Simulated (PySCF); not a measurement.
# CH₆B₂FN: runs on many settings

Aim: see how CH₆B₂FN (`NBCBF`) answers to the choice of functional, basis, grid and SCF options.

Programs: PySCF 2.14.0, with density-fitted response routines of our own. Each step states its level of theory. These are calculated values for one molecule, in the gas phase or a continuum, unless marked as measured. Atoms count from 0, in the outputs and in this text.

**1. The starting structure**

11 atoms, charge 0, multiplicity 1; geometry from: GFN2-xTB.

Bonds of the start (Å): N0–B1 1.38, B1–C2 1.60, C2–B3 1.56, B3–F4 1.33, N0–H5 1.01, N0–H6 1.01, B1–H7 1.17, C2–H8 1.09, C2–H9 1.09, B3–H10 1.18.

**2. Spin-spin couplings: revPBE/cc-pVDZ in dichloromethane**

What the job is given:

```
{"job": {"kind": "j", "xc": "revPBE", "basis": "cc-pVDZ", "solvent": "dichloromethane", "scf": {"aux": "def2-qzvpp-jkfit"}}, "charge": 0, "multiplicity": 1}
N     -1.508529     0.779571     0.345106
B     -0.469803     0.266379     1.092599
C      0.465254    -0.864842     0.444572
B      1.390664    -0.171297    -0.602322
F      0.907987     0.092806    -1.810120
H     -2.140925     1.494272     0.663452
H     -1.685357     0.497922    -0.605618
H     -0.287885     0.673598     2.175917
H     -0.184861    -1.588358    -0.047100
H      1.028737    -1.376276     1.219906
H      2.490141     0.198894    -0.407842
```

Level: revPBE/cc-pVDZ indirect spin-spin coupling, non-relativistic, IEF-PCM dichloromethane.

Launch:

```sh
$ OMP_NUM_THREADS=1 python probes_run.py task.json out
```

This one command runs all jobs of the session in turn.

Log:

```text
final grid: 88456 points
cycle   1  E = -245.9393046722  dE =  3.174e-01  |g| = 6.713e-01  |ddm| = 6.622e+00
cycle   2  E = -245.7870060360  dE =  1.523e-01  |g| = 1.098e+00  |ddm| = 2.882e+00
cycle   3  E = -246.0363592328  dE = -2.494e-01  |g| = 1.363e-01  |ddm| = 1.644e+00
cycle   4  E = -246.0404906343  dE = -4.131e-03  |g| = 4.399e-02  |ddm| = 2.737e-01
cycle   5  E = -246.0409613621  dE = -4.707e-04  |g| = 8.215e-03  |ddm| = 7.836e-02
cycle   6  E = -246.0409773595  dE = -1.600e-05  |g| = 3.574e-03  |ddm| = 2.049e-02
cycle   7  E = -246.0409799921  dE = -2.633e-06  |g| = 1.436e-03  |ddm| = 6.133e-03
cycle   8  E = -246.0409804099  dE = -4.178e-07  |g| = 1.958e-04  |ddm| = 2.155e-03
cycle   9  E = -246.0409804199  dE = -9.970e-09  |g| = 3.523e-05  |ddm| = 3.789e-04
cycle  10  E = -246.0409804203  dE = -3.479e-10  |g| = 6.431e-06  |ddm| = 7.968e-05
converged SCF energy = -246.0409804203

Indirect spin-spin couplings (Hz)
  i      j    bonds     total        FC       PSO       DSO        SD
  0 N    1 B    1    -30.809   -33.058     2.715    -0.072    -0.393
  0 N    2 C    2     -0.995    -1.190     0.224     0.002    -0.031
  0 N    3 B    3     -0.624    -0.523    -0.031    -0.001    -0.070
  0 N    4 F    4      0.370     0.166     0.279    -0.012    -0.062
  0 N    5 H    1    -75.290   -72.720    -2.142    -0.244    -0.184
  0 N    6 H    1    -76.687   -74.113    -2.133    -0.272    -0.169
  0 N    7 H    2     -3.175    -3.723     0.464     0.113    -0.029
  0 N    8 H    3     -2.136    -2.243     0.084    -0.008     0.031
  0 N    9 H    3     -3.463    -3.602    -0.037     0.165     0.011
  1 B    2 C    1     41.687    42.592    -1.328     0.233     0.190
  1 B    3 B    2     -1.818    -2.220     0.180     0.079     0.143
  1 B    4 F    3      4.740     2.010     1.656    -0.075     1.149
  1 B    5 H    2      3.946     5.481    -0.369    -1.055    -0.110
  1 B    6 H    2      1.460     3.007    -0.479    -0.963    -0.106
  1 B    7 H    1    115.529   115.318    -1.245     0.923     0.534
  1 B    8 H    2     -4.585    -4.426    -0.147    -0.095     0.082
  1 B    9 H    2     -4.916    -4.575    -0.253    -0.148     0.059
  1 B   10 H    3     -0.457    -0.461     0.140    -0.118    -0.018
  2 C    3 B    1     48.116    50.053    -2.310     0.252     0.120
  2 C    4 F    2      6.681    17.393   -10.506    -0.100    -0.106
  2 C    5 H    3      5.879     6.138     0.272    -0.530         -
  2 C    6 H    3      2.869     2.944    -0.110     0.035         -
  2 C    7 H    2      6.861     7.110    -0.116    -0.133         -
  2 C    8 H    1    122.927   120.619     1.488     0.819         -
  2 C    9 H    1    126.450   124.328     1.380     0.742         -
  2 C   10 H    2     14.871    15.284    -0.236    -0.177         -
  3 B    4 F    1   -106.332   -50.444   -54.234     0.588    -2.244
  3 B    5 H    4     -0.446    -0.307     0.305    -0.425    -0.020
  3 B    6 H    4     -0.405    -0.346    -0.096     0.062    -0.025
  3 B    7 H    3      0.451     0.426     0.161    -0.127    -0.009
  3 B    8 H    2     -4.409    -4.073    -0.270    -0.131     0.065
  3 B    9 H    2     -1.013    -0.506    -0.410    -0.153     0.055
  3 B   10 H    1    127.269   126.917    -1.435     1.057     0.731
  4 F    6 H    5      0.442     0.368    -0.873     1.100    -0.153
  4 F    7 H    4      1.092     0.901     1.036    -0.954     0.109
  4 F    8 H    3     10.063    13.077    -2.763    -0.091    -0.160
  4 F    9 H    3     20.924    25.513    -2.568    -1.759    -0.262
  4 F   10 H    2     47.600    56.724    -7.886    -1.276     0.038
  5 H    6 H    2     -3.191    -2.534     4.706    -5.364         -
  5 H    7 H    3      4.458     4.909     0.376    -0.827         -
  5 H    8 H    4     -1.032    -0.418     1.289    -1.904         -
  5 H    9 H    4      0.304     0.940     1.276    -1.912         -
  5 H   10 H    5     -0.440    -0.046     0.799    -1.193         -
  6 H    7 H    3      9.413    10.810     1.835    -3.232         -
  6 H    8 H    4     -0.327    -0.679    -0.772     1.123         -
  6 H    9 H    4     -0.876    -0.320     1.143    -1.699         -
  6 H   10 H    5     -0.373    -0.006     0.588    -0.955         -
  7 H    8 H    3      0.986     1.671     1.112    -1.798         -
  7 H    9 H    3      4.068     4.036     0.105    -0.073         -
  7 H   10 H    4      0.221     0.308     0.305    -0.393         -
  8 H    9 H    2     -7.744    -7.527     2.172    -2.389         -
  8 H   10 H    3      1.291     2.096     1.212    -2.017         -
  9 H   10 H    3      1.386     1.451     0.229    -0.293         -
```

Run time: 12 s. Hardware: 1 thread of Arm Neoverse N1, shared host; peak memory 0.55 GiB.

This basis has no tight s functions, so the Fermi-contact terms are rough.

Couplings of 1 Hz or more over one to four bonds, nine at most for each number, with means over like pairs (isotopes 11B, 13C, 19F, 1H, 15N):

```
  pair  bonds  J (Hz)  Fermi contact (Hz)  dihedral (°)
B3–H10      1   127.3               126.9             –
 C2–H8      1   124.7               122.5             –
 B1–H7      1   115.5               115.3             –
 B3–F4      1  -106.3               -50.4             –
 N0–H5      1   -76.0               -73.4             –
 C2–B3      1    48.1                50.1             –
 B1–C2      1    41.7                42.6             –
 N0–B1      1   -30.8               -33.1             –
F4–H10      2    47.6                56.7             –
C2–H10      2    14.9                15.3             –
 H8–H9      2    -7.7                -7.5             –
 C2–H7      2     6.9                 7.1             –
 C2–F4      2     6.7                17.4             –
 B1–H8      2    -4.8                -4.5             –
 H5–H6      2    -3.2                -2.5             –
 N0–H7      2    -3.2                -3.7             –
 B3–H8      2    -2.7                -2.3             –
 F4–H8      3    15.5                19.3             –
 H5–H7      3     6.9                 7.9             –
 B1–F4      3     4.7                 2.0           -81
 C2–H5      3     4.4                 4.5             –
 N0–H8      3    -2.8                -2.9             –
 H7–H8      3     2.5                 2.9             –
H8–H10      3     1.3                 1.8             –
 F4–H7      4     1.1                 0.9             –
```

Means hide unlike values in this fixed geometry: F4–H8 from 10.1 to 20.9 Hz; H5–H7 from 4.5 to 9.4 Hz. They hold only if the pairs exchange fast.

The spin-dipole term was solved for some atoms only; pairs without it lack that part.

Quadrupole couplings from the field gradients of the same density:

```
atom  isotope  eQq/h (MHz)     η
  B3      11B        3.555  0.71
  B1      11B        3.048  0.07
  N0      14N       -2.537  0.67
```

**3. Ultraviolet spectrum: CAM-B3LYP/def2-SVPD**

Same as in step 2 but for these lines:

```diff
@@ -1,2 +1,2 @@
-{"job": {"kind": "j", "xc": "revPBE", "basis": "cc-pVDZ", "solvent": "dichloromethane", "scf": {"aux": "def2-qzvpp-jkfit"}}, "charge": 0, "multiplicity": 1}
+{"job": {"kind": "uv", "xc": "CAM-B3LYP", "basis": "def2-SVPD", "nstates": 1, "ntriplets": 0, "tda": false, "scf": {"guess": "huckel"}}, "charge": 0, "multiplicity": 1}
 N     -1.508529     0.779571     0.345106
```

Level: TDDFT CAM-B3LYP/def2-SVPD, vertical, gas phase, core orbitals frozen in the response.

Log:

```text
final grid: 88456 points
cycle   1  E = -244.9169455363  dE = -9.405e-01  |g| = 2.174e+00  |ddm| = 5.961e+00
cycle   2  E = -244.8386189242  dE =  7.833e-02  |g| = 2.289e+00  |ddm| = 4.203e+00
cycle   3  E = -245.8382872560  dE = -9.997e-01  |g| = 1.281e-01  |ddm| = 1.902e+00
cycle   4  E = -245.8419238229  dE = -3.637e-03  |g| = 6.249e-02  |ddm| = 3.305e-01
cycle   5  E = -245.8428465390  dE = -9.227e-04  |g| = 1.720e-02  |ddm| = 1.161e-01
cycle   6  E = -245.8429128380  dE = -6.630e-05  |g| = 6.984e-03  |ddm| = 2.307e-02
cycle   7  E = -245.8429249744  dE = -1.214e-05  |g| = 9.990e-04  |ddm| = 9.511e-03
cycle   8  E = -245.8429254262  dE = -4.518e-07  |g| = 3.258e-04  |ddm| = 2.402e-03
cycle   9  E = -245.8429254568  dE = -3.059e-08  |g| = 1.279e-04  |ddm| = 6.354e-04
cycle  10  E = -245.8429254609  dE = -4.089e-09  |g| = 2.516e-05  |ddm| = 1.712e-04
cycle  11  E = -245.8429254612  dE = -2.938e-10  |g| = 4.081e-06  |ddm| = 6.844e-05
converged SCF energy = -245.8429254612

Static polarisability (au): isotropic 48.771, principal 42.449 48.953 54.910

Singlet excitations
state   eV       nm        f      main configurations
  1   6.1568    201.4   0.02054   H->L 0.77
```

It took 18 s on 1 thread of Arm Neoverse N1, shared host; peak memory 0.63 GiB.

Frontier orbitals and where they lie:

```
orbital      eV                      atoms
 HOMO−3  -11.83  C2 37 %, H9 20 %, B1 14 %
 HOMO−2  -11.02  B3 16 %, B1 16 %, C2 15 %
 HOMO−1  -10.28  N0 34 %, B1 23 %, C2 17 %
   HOMO   -9.73  N0 28 %, C2 21 %, B3 15 %
   LUMO    0.35  B3 33 %, B1 19 %, C2 14 %
 LUMO+1    1.09  B1 42 %, B3 16 %, H5 13 %
 LUMO+2    1.49   B3 44 %, B1 18 %, F4 8 %
```

With each of the 1 states as a Gaussian band of 0.4 eV half-width at 1/e, the curve within the window shown has maxima at 201 nm (ε 830) L/(mol cm). Beyond the last state computed it falls off for lack of states. The curve at chosen wavelengths:

```csv
nm,ε (L/mol/cm)
192,474
193,533
194,592
196,697
197,741
198,777
199,804
201,831
202,830
203,819
204,799
206,737
207,697
208,653
209,606
211,507
212,458
213,410
214,364
216,280
217,243
218,209
219,179
221,128
222,107
223,89
```

Further results of this job:

```
           property  computed
  dipole moment (D)      1.48
polarisability (Å³)      7.23
 HOMO–LUMO gap (eV)     10.08
      −ε(HOMO) (eV)      9.73
```

(Continued in part 2 of 2.)
